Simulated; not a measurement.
**GaNH₆ (built from SMILES N.[GaH3]): search for a transition state**

Aim: find the saddle point of a four-centre ligand exchange that is to form Ga1–N6, H2–H5 and break Ga1–H2, H5–N6, prove it by its vibrations, and relax downhill on both sides to see what it joins.

The runs use an electronic-structure code, Gaussian basis; PBE0-D4, def2-SVP first, then def2-TZVP.

128 further runs of the same task are left out: 128 set aside as unsound or not needed.

## (1) The system as given

The guess: 8 atoms, charge 0, spin multiplicity 1.

Atoms are counted from 1 here; the program's logs count them from 0.

Bond lengths: Ga1–H3 1.564 Å, Ga1–H4 1.566 Å, Ga1–N6 2.251 Å, N6–H7 1.018 Å, N6–H8 1.017 Å. Angles: H3–Ga1–H4 122.6°, H3–Ga1–N6 115.1°, H4–Ga1–N6 115.9°, Ga1–N6–H7 120.4°, Ga1–N6–H8 125.9°, H7–N6–H8 106.9°.

Coordinates:

```xyz
8

Ga   -0.9733    0.3477   -0.5207
H     0.6898   -0.4001   -1.3854
H    -1.1371    1.8782   -0.7987
H    -2.1776   -0.6519   -0.5629
H     0.9481   -0.3877   -0.4336
N     0.7058   -0.1933    0.8774
H     0.6680   -1.0549    1.4175
H     1.2762    0.4620    1.4063
```

Distances that are to change: Ga1–N6 2.25 Å, H2–H5 0.99 Å, Ga1–H2 2.02 Å, H5–N6 1.35 Å.

## (2) Constrained relaxation of the guess

The input, hold/in.yaml:

```yaml
crystal:
  periodic: [false, false, false]
  atoms:
    - {symbol: Ga, position_ang: [-0.973300, 0.347700, -0.520700]}
    - {symbol: H, position_ang: [0.689800, -0.400100, -1.385400]}
    - {symbol: H, position_ang: [-1.137100, 1.878200, -0.798700]}
    - {symbol: H, position_ang: [-2.177600, -0.651900, -0.562900]}
    - {symbol: H, position_ang: [0.948100, -0.387700, -0.433600]}
    - {symbol: N, position_ang: [0.705800, -0.193300, 0.877400]}
    - {symbol: H, position_ang: [0.668000, -1.054900, 1.417500]}
    - {symbol: H, position_ang: [1.276200, 0.462000, 1.406300]}
basis:
  gaussian: {orbitals: def2-SVP}
hamiltonian: {xc: pbe0, dispersion: d4}
relax: {f_tol: 0.08, max_steps: 120, escape_saddle: false, constraints: [{distance: [0, 5]}, {distance: [1, 4]}, {distance: [0, 1]}, {distance: [4, 5]}]}
```

Started as:

```
$ dft run in.yaml --threads 2 --pin off --events-out ev --progress --plain --max-ram 4352MiB
```

After this run come: Force constants to start from; Saddle search in the small basis; Saddle search in triple zeta; Checking the order of the point; Relaxing after a step of 0.30 Å one way along the mode; Relaxing after a step of 0.30 Å the other way along the mode.

What does the calculation give? Wanted: imaginary mode; barrier from the start side; barrier from the end side; energy of the step; pairs that change; zero-point energy at the saddle.

**Answer**, as computed:

| quantity | value |
| --- | --- |
| imaginary mode | 1301i cm⁻¹ |
| barrier from the start side | 153.0 kJ/mol |
| barrier from the end side | 85.8 kJ/mol |
| energy of the step | +67.2 kJ/mol |
| pairs that change | Ga1–N6 tightened, H2–H5 formed, Ga1–H2 broken, H5–N6 broken |
| zero-point energy at the saddle | 1.438 eV |

One imaginary mode, 1301i cm⁻¹, makes this a first-order saddle. It joins the planned start and end. At PBE0-D4/def2-TZVP the electronic barrier is 153.0 kJ/mol, about 62 kT at 298 K, and the step runs 67.2 kJ/mol uphill. The barrier is thin enough for tunnelling; the leading (Wigner) term alone is a factor of 2.6 at 298 K. These are plain relaxations, not an intrinsic reaction coordinate.

Run times: 136 of the runs behind this (inputs of 2 to 8 atoms) took 0.1 to 57 s of wall time each (median 1.3 s), on 2 threads of Intel Xeon Platinum 8488C. For example: PBE0-D4/def2-TZVP relaxation (4 runs, 2 to 6 atoms), 0.15 to 5 s each; PBE0-D4/def2-TZVP vibrational analysis (7 runs, 2 to 8 atoms), 0.2 to 43 s each; PBE0-D4/def2-SVP (2 runs, 8 atoms), 6 to 35 s each; PBE0-D4/def2-TZVP (2 runs, 8 atoms), 22 to 57 s each. The times give a sense of scale, and aren't a controlled comparison. The hosts were shared, and the program was a development build.
